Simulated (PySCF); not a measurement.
# C₂H₆BFN₂: core binding energies at several levels of theory, part 3 of 4

PySCF 2.14.0. Atoms count from 0.

## 7. Core holes by ΔSCF: HF, X2C

Job settings and geometry (Å):

```
{"job": {"kind": "xps", "xc": "HF"}, "charge": 0, "multiplicity": 1}
C     -1.010091     0.884657    -0.205542
N     -0.567173    -0.126424     0.763215
B      0.925260    -0.750460     0.509670
F      1.069493    -1.705357     1.501798
C      1.899065     0.503177     0.671419
N      2.526158     1.474334     0.768247
H     -2.027207     1.234023     0.017640
H     -0.979772     0.445941    -1.210587
H     -0.310586     1.729674    -0.173906
H     -1.202533    -0.927629     0.775510
H     -0.573734     0.254571     1.713427
H      0.913537    -1.189830    -0.632412
```

With the program's defaults for keys left out, this is: delta-SCF UKS HF, pcX-2 on the ionised atom, pcseg-1 elsewhere, spin-free X2C.

Output:

```text
ground state, core basis on atom 0 (C), 145 functions
  cycle   1  E = -312.31516469  |g| = 6.86e-01
  cycle   2  E = -312.39935733  |g| = 4.87e-01
  cycle   3  E = -312.44430702  |g| = 8.60e-02
  cycle   4  E = -312.44637761  |g| = 4.14e-02
  cycle   5  E = -312.44674626  |g| = 6.31e-03
  cycle   6  E = -312.44676274  |g| = 2.53e-03
  cycle   7  E = -312.44676514  |g| = 8.34e-04
  cycle   8  E = -312.44676550  |g| = 2.95e-04
  E(ground) = -312.44676550 Eh
hole in C 1s of atom 0
  cycle   1  E = -301.13071340  |g| = 1.48e+00
  cycle   2  E = -301.49613416  |g| = 7.23e-01
  cycle   3  E = -301.66308338  |g| = 1.04e-01
  cycle   4  E = -301.66750430  |g| = 2.74e-02
  cycle   5  E = -301.66805228  |g| = 1.69e-02
  cycle   6  E = -301.66847525  |g| = 1.07e-02
  cycle   7  E = -301.66870203  |g| = 5.41e-03
  cycle   8  E = -301.66875742  |g| = 1.46e-03
  cycle   9  E = -301.66876150  |g| = 5.57e-04
  cycle  10  E = -301.66876205  |g| = 2.82e-04
  E(ion) = -301.66876205 Eh   <S^2> = 0.7871   hole on atom = 1.000   binding energy = 293.284 eV
ground state, core basis on atom 1 (N), 145 functions
  cycle   1  E = -312.45930369  |g| = 2.99e-02
  cycle   2  E = -312.45937852  |g| = 4.67e-03
  cycle   3  E = -312.45938220  |g| = 2.64e-03
  cycle   4  E = -312.45938354  |g| = 4.56e-04
  E(ground) = -312.45938354 Eh
hole in N 1s of atom 1
  cycle   1  E = -296.77758398  |g| = 1.84e+00
  cycle   2  E = -297.18665859  |g| = 1.01e+00
  cycle   3  E = -297.45479009  |g| = 1.21e-01
  cycle   4  E = -297.45961925  |g| = 4.03e-02
  cycle   5  E = -297.46038517  |g| = 1.87e-02
  cycle   6  E = -297.46077555  |g| = 9.31e-03
  cycle   7  E = -297.46091137  |g| = 4.27e-03
  cycle   8  E = -297.46093501  |g| = 1.25e-03
  cycle   9  E = -297.46093740  |g| = 4.63e-04
  E(ion) = -297.46093740 Eh   <S^2> = 0.7780   hole on atom = 1.000   binding energy = 408.129 eV
ground state, core basis on atom 2 (B), 145 functions
  cycle   1  E = -312.44525929  |g| = 3.37e-02
  cycle   2  E = -312.44541864  |g| = 1.13e-02
  cycle   3  E = -312.44544130  |g| = 3.77e-03
  cycle   4  E = -312.44544451  |g| = 8.25e-04
  cycle   5  E = -312.44544467  |g| = 3.24e-04
  E(ground) = -312.44544467 Eh
hole in B 1s of atom 2
  cycle   1  E = -304.79166621  |g| = 1.16e+00
  cycle   2  E = -305.07902518  |g| = 5.06e-01
  cycle   3  E = -305.17064304  |g| = 1.79e-01
  cycle   4  E = -305.18261794  |g| = 5.75e-02
  cycle   5  E = -305.18422519  |g| = 1.65e-02
  cycle   6  E = -305.18453181  |g| = 1.05e-02
  cycle   7  E = -305.18475674  |g| = 6.36e-03
  cycle   8  E = -305.18489077  |g| = 3.36e-03
  cycle   9  E = -305.18493055  |g| = 2.74e-03
  cycle  10  E = -305.18495639  |g| = 2.60e-03
  cycle  11  E = -305.18499790  |g| = 2.45e-03
  cycle  12  E = -305.18507274  |g| = 2.21e-03
  cycle  13  E = -305.18519283  |g| = 1.72e-03
  cycle  14  E = -305.18529095  |g| = 8.73e-04
  cycle  15  E = -305.18530503  |g| = 3.16e-04
  E(ion) = -305.18530503 Eh   <S^2> = 0.8338   hole on atom = 1.000   binding energy = 197.558 eV
ground state, core basis on atom 3 (F), 145 functions
  cycle   1  E = -312.50031710  |g| = 3.70e-02
  cycle   2  E = -312.50039611  |g| = 6.86e-03
  cycle   3  E = -312.50040184  |g| = 3.77e-03
  cycle   4  E = -312.50040377  |g| = 4.91e-04
  E(ground) = -312.50040377 Eh
hole in F 1s of atom 3
  cycle   1  E = -286.22335820  |g| = 2.56e+00
  cycle   2  E = -286.89679195  |g| = 1.14e+00
  cycle   3  E = -287.10584727  |g| = 8.21e-02
  cycle   4  E = -287.10737701  |g| = 3.02e-02
  cycle   5  E = -287.10772378  |g| = 1.43e-02
  cycle   6  E = -287.10784285  |g| = 4.05e-03
  cycle   7  E = -287.10785564  |g| = 1.27e-03
  cycle   8  E = -287.10785709  |g| = 5.01e-04
  cycle   9  E = -287.10785761  |g| = 2.91e-04
  E(ion) = -287.10785761 Eh   <S^2> = 0.7605   hole on atom = 1.000   binding energy = 690.966 eV
ground state, core basis on atom 4 (C), 145 functions
  cycle   1  E = -312.45137709  |g| = 6.21e-02
  cycle   2  E = -312.45174186  |g| = 3.68e-02
  cycle   3  E = -312.45194587  |g| = 3.41e-03
  cycle   4  E = -312.45194816  |g| = 1.75e-03
  cycle   5  E = -312.45194882  |g| = 2.84e-04
  E(ground) = -312.45194882 Eh
hole in C 1s of atom 4
  cycle   1  E = -301.21959387  |g| = 1.48e+00
  cycle   2  E = -301.41977075  |g| = 9.68e-01
  cycle   3  E = -301.70458881  |g| = 3.11e-01
  cycle   4  E = -301.74165552  |g| = 5.38e-02
  cycle   5  E = -301.74409671  |g| = 2.90e-02
  cycle   6  E = -301.74635294  |g| = 2.83e-02
  cycle   7  E = -301.74827671  |g| = 2.81e-02
  cycle   8  E = -301.75079124  |g| = 2.77e-02
  cycle   9  E = -301.73552706  |g| = 1.09e-01
  cycle  10  E = -301.76189422  |g| = 8.91e-03
  cycle  11  E = -301.76241663  |g| = 2.93e-03
  cycle  12  E = -301.76243269  |g| = 1.87e-03
  cycle  13  E = -301.76244297  |g| = 9.06e-04
  cycle  14  E = -301.76244684  |g| = 3.13e-04
  E(ion) = -301.76244684 Eh   <S^2> = 1.3459   hole on atom = 1.000   binding energy = 290.876 eV
ground state, core basis on atom 5 (N), 145 functions
  cycle   1  E = -312.45982656  |g| = 2.91e-02
  cycle   2  E = -312.45987539  |g| = 1.23e-02
  cycle   3  E = -312.45989867  |g| = 6.54e-03
  cycle   4  E = -312.45990720  |g| = 2.74e-04
  E(ground) = -312.45990720 Eh
hole in N 1s of atom 5
  cycle   1  E = -296.90086915  |g| = 1.82e+00
  cycle   2  E = -297.17007230  |g| = 1.21e+00
  cycle   3  E = -297.57412200  |g| = 2.16e-01
  cycle   4  E = -297.59178516  |g| = 5.24e-02
  cycle   5  E = -297.59371800  |g| = 2.64e-02
  cycle   6  E = -297.59545649  |g| = 2.17e-02
  cycle   7  E = -297.59713821  |g| = 1.69e-02
  cycle   8  E = -297.59915341  |g| = 9.43e-03
  cycle   9  E = -297.59935377  |g| = 1.53e-03
  cycle  10  E = -297.59935938  |g| = 5.58e-04
  cycle  11  E = -297.59935985  |g| = 3.15e-04
  E(ion) = -297.59935985 Eh   <S^2> = 0.9657   hole on atom = 1.000   binding energy = 404.376 eV
```

Wall time 26 s (1 thread of Arm Neoverse V1, shared host); peak memory 0.55 GiB.

The holes in one table. −ε is the ground-state orbital energy:

```
     hole  stands for                       environment          ΔSCF (eV)  −ε (eV)   ⟨S²⟩
C1s on C0          C0         methyl carbon bonded to N             293.28    307.9  0.787
N1s on N1          N1  donor nitrogen of a Lewis adduct             408.13    426.7  0.778
B1s on B2          B2        boron bonded to C, F, N, H             197.56    208.3  0.834
F1s on F3          F3              fluorine bonded to B             690.97    715.0  0.761
C1s on C4          C4                    nitrile carbon  290.88 (doubtful)    305.7  1.346
N1s on N5          N5                  nitrile nitrogen  404.38 (doubtful)    423.4  0.966
```

Doubtful: the ion did not converge, its hole moved, or its ⟨S²⟩ is well above 0.75.

## 8. X-ray photoelectron lines: SCAN, X2C

Settings changed since step 7:

```diff
@@ -1,2 +1,2 @@
-{"job": {"kind": "xps", "xc": "HF"}, "charge": 0, "multiplicity": 1}
+{"job": {"kind": "xps", "basis": "pcX-1"}, "charge": 0, "multiplicity": 1}
 C     -1.010091     0.884657    -0.205542
```

With the program's defaults for keys left out, this is: delta-SCF UKS SCAN, pcX-1 on the ionised atom, pcseg-1 elsewhere, spin-free X2C.

Output:

```text
ground state, core basis on atom 0 (C), 124 functions
  cycle   1  E = -314.01008203  |g| = 5.68e-01
  cycle   2  E = -313.86546745  |g| = 1.06e+00
  cycle   3  E = -314.06085874  |g| = 2.69e-01
  cycle   4  E = -314.07644676  |g| = 1.01e-01
  cycle   5  E = -314.07854805  |g| = 2.21e-02
  cycle   6  E = -314.07864586  |g| = 5.81e-03
  cycle   7  E = -314.07865438  |g| = 2.00e-03
  cycle   8  E = -314.07865446  |g| = 5.21e-04
  cycle   9  E = -314.07865376  |g| = 2.21e-04
  E(ground) = -314.08362948 Eh
hole in C 1s of atom 0
  cycle   1  E = -302.75891493  |g| = 1.50e+00
  cycle   2  E = -300.02343019  |g| = 2.45e+00
  cycle   3  E = -302.83597934  |g| = 9.89e-01
  cycle   4  E = -303.14508514  |g| = 5.92e-01
  cycle   5  E = -303.24387610  |g| = 3.45e-01
  cycle   6  E = -303.29579113  |g| = 1.24e-01
  cycle   7  E = -303.30163432  |g| = 2.55e-02
  cycle   8  E = -303.30187085  |g| = 1.20e-02
  cycle   9  E = -303.30192178  |g| = 4.02e-03
  cycle  10  E = -303.30193055  |g| = 1.18e-03
  cycle  11  E = -303.30193242  |g| = 4.92e-04
  E(ion) = -303.30607374 Eh   <S^2> = 0.7686   hole on atom = 1.000   binding energy = 293.272 eV
ground state, core basis on atom 1 (N), 124 functions
  cycle   1  E = -314.08011822  |g| = 5.37e-02
  cycle   2  E = -314.07957416  |g| = 7.24e-02
  cycle   3  E = -314.08068600  |g| = 6.57e-03
  cycle   4  E = -314.08068839  |g| = 5.15e-03
  cycle   5  E = -314.08069256  |g| = 2.26e-03
  cycle   6  E = -314.08069408  |g| = 3.91e-04
  E(ground) = -314.08372168 Eh
hole in N 1s of atom 1
  cycle   1  E = -298.38759351  |g| = 1.86e+00
  cycle   2  E = -293.91608884  |g| = 3.15e+00
  cycle   3  E = -298.31127059  |g| = 1.21e+00
  cycle   4  E = -298.69164349  |g| = 8.94e-01
  cycle   5  E = -299.01572550  |g| = 3.25e-01
  cycle   6  E = -299.07007195  |g| = 4.42e-02
  cycle   7  E = -299.07100418  |g| = 1.12e-02
  cycle   8  E = -299.07106734  |g| = 3.49e-03
  cycle   9  E = -299.07107426  |g| = 1.64e-03
  cycle  10  E = -299.07107488  |g| = 6.47e-04
  cycle  11  E = -299.07107538  |g| = 4.51e-04
  E(ion) = -299.07324019 Eh   <S^2> = 0.7649   hole on atom = 1.000   binding energy = 408.456 eV
ground state, core basis on atom 2 (B), 124 functions
  cycle   1  E = -314.07699331  |g| = 3.97e-02
  cycle   2  E = -314.07659905  |g| = 5.47e-02
  cycle   3  E = -314.07721019  |g| = 1.44e-02
  cycle   4  E = -314.07722375  |g| = 1.21e-02
  cycle   5  E = -314.07725782  |g| = 8.94e-04
  cycle   6  E = -314.07725814  |g| = 3.62e-04
  E(ground) = -314.08495061 Eh
hole in B 1s of atom 2
  cycle   1  E = -306.43237812  |g| = 1.17e+00
  cycle   2  E = -305.49450682  |g| = 1.76e+00
  cycle   3  E = -306.56155883  |g| = 7.57e-01
  cycle   4  E = -306.72253161  |g| = 4.72e-01
  cycle   5  E = -306.82094943  |g| = 1.06e-01
  cycle   6  E = -306.82530725  |g| = 3.84e-02
  cycle   7  E = -306.82578262  |g| = 1.20e-02
  cycle   8  E = -306.82583970  |g| = 4.88e-03
  cycle   9  E = -306.82585393  |g| = 2.48e-03
  cycle  10  E = -306.82585829  |g| = 1.20e-03
  cycle  11  E = -306.82586034  |g| = 5.02e-04
  cycle  12  E = -306.82586207  |g| = 2.82e-04
  E(ion) = -306.83604640 Eh   <S^2> = 0.7689   hole on atom = 1.000   binding energy = 197.253 eV
ground state, core basis on atom 3 (F), 124 functions
  cycle   1  E = -314.07706472  |g| = 3.55e-02
  cycle   2  E = -314.07706409  |g| = 1.47e-02
  cycle   3  E = -314.07703721  |g| = 1.76e-02
  cycle   4  E = -314.07709225  |g| = 7.05e-03
  cycle   5  E = -314.07710178  |g| = 1.44e-03
  cycle   6  E = -314.07710281  |g| = 1.46e-04
  E(ground) = -314.08485224 Eh
hole in F 1s of atom 3
  cycle   1  E = -287.76962433  |g| = 2.57e+00
  cycle   2  E = -287.71571860  |g| = 2.07e+00
  cycle   3  E = -288.48854495  |g| = 5.88e-01
  cycle   4  E = -288.35076712  |g| = 7.59e-01
  cycle   5  E = -288.63752633  |g| = 7.09e-02
  cycle   6  E = -288.63965643  |g| = 2.97e-02
  cycle   7  E = -288.64006050  |g| = 7.08e-03
  cycle   8  E = -288.64008092  |g| = 2.77e-03
  cycle   9  E = -288.64008436  |g| = 6.57e-04
  cycle  10  E = -288.64008433  |g| = 2.42e-04
  E(ion) = -288.65497727 Eh   <S^2> = 0.7558   hole on atom = 1.000   binding energy = 691.982 eV
ground state, core basis on atom 4 (C), 124 functions
  cycle   1  E = -314.07771787  |g| = 4.79e-02
  cycle   2  E = -314.07509201  |g| = 1.18e-01
  cycle   3  E = -314.07805994  |g| = 2.06e-02
  cycle   4  E = -314.07814946  |g| = 5.98e-03
  cycle   5  E = -314.07815365  |g| = 2.28e-03
  cycle   6  E = -314.07815647  |g| = 1.52e-04
  E(ground) = -314.08520157 Eh
hole in C 1s of atom 4
  cycle   1  E = -302.84305994  |g| = 1.49e+00
  cycle   2  E = -301.75467672  |g| = 2.00e+00
  cycle   3  E = -303.03574579  |g| = 9.19e-01
  cycle   4  E = -303.30490141  |g| = 3.68e-01
  cycle   5  E = -303.35762802  |g| = 1.85e-01
  cycle   6  E = -303.37486828  |g| = 4.64e-02
  cycle   7  E = -303.37566143  |g| = 1.48e-02
  cycle   8  E = -303.37587055  |g| = 8.47e-03
  cycle   9  E = -303.37597570  |g| = 5.76e-03
  cycle  10  E = -303.37605412  |g| = 3.20e-03
  cycle  11  E = -303.37609002  |g| = 1.02e-03
  cycle  12  E = -303.37609278  |g| = 4.33e-04
  E(ion) = -303.38115003 Eh   <S^2> = 0.8230   hole on atom = 1.000   binding energy = 291.272 eV
ground state, core basis on atom 5 (N), 124 functions
  cycle   1  E = -314.07993758  |g| = 8.26e-02
  cycle   2  E = -314.06872812  |g| = 2.39e-01
  cycle   3  E = -314.08127650  |g| = 1.28e-02
  cycle   4  E = -314.08131599  |g| = 4.26e-03
  cycle   5  E = -314.08131884  |g| = 1.53e-03
  cycle   6  E = -314.08131890  |g| = 2.28e-04
  E(ground) = -314.08473874 Eh
hole in N 1s of atom 5
  cycle   1  E = -298.52197884  |g| = 1.84e+00
  cycle   2  E = -296.72823448  |g| = 2.45e+00
  cycle   3  E = -298.96850300  |g| = 7.48e-01
  cycle   4  E = -299.16141861  |g| = 3.84e-01
  cycle   5  E = -299.19261362  |g| = 1.86e-01
  cycle   6  E = -299.20750164  |g| = 4.29e-02
  cycle   7  E = -299.20827585  |g| = 1.91e-02
  cycle   8  E = -299.20851147  |g| = 8.31e-03
  cycle   9  E = -299.20859649  |g| = 4.71e-03
  cycle  10  E = -299.20862594  |g| = 4.06e-03
  cycle  11  E = -299.20863724  |g| = 5.46e-04
  cycle  12  E = -299.20863657  |g| = 2.07e-04
  E(ion) = -299.21283909 Eh   <S^2> = 0.8134   hole on atom = 1.000   binding energy = 404.685 eV
```

Run time: 34 s. Hardware: 1 thread of Arm Neoverse V1, shared host; peak memory 0.55 GiB.

The holes in one table. −ε is the ground-state orbital energy:

| hole | stands for | environment | ΔSCF (eV) | −ε (eV) | ⟨S²⟩ |
| --- | --- | --- | --- | --- | --- |
| C1s on C0 | C0 | methyl carbon bonded to N | 293.27 | 275.7 | 0.769 |
| N1s on N1 | N1 | donor nitrogen of a Lewis adduct | 408.46 | 388.9 | 0.765 |
| B1s on B2 | B2 | boron bonded to C, F, N, H | 197.25 | 181.1 | 0.769 |
| F1s on F3 | F3 | fluorine bonded to B | 691.98 | 665.3 | 0.756 |
| C1s on C4 | C4 | nitrile carbon | 291.27 | 273.3 | 0.823 |
| N1s on N5 | N5 | nitrile nitrogen | 404.69 | 385.2 | 0.813 |

(Part 3 of 4 ends here.)
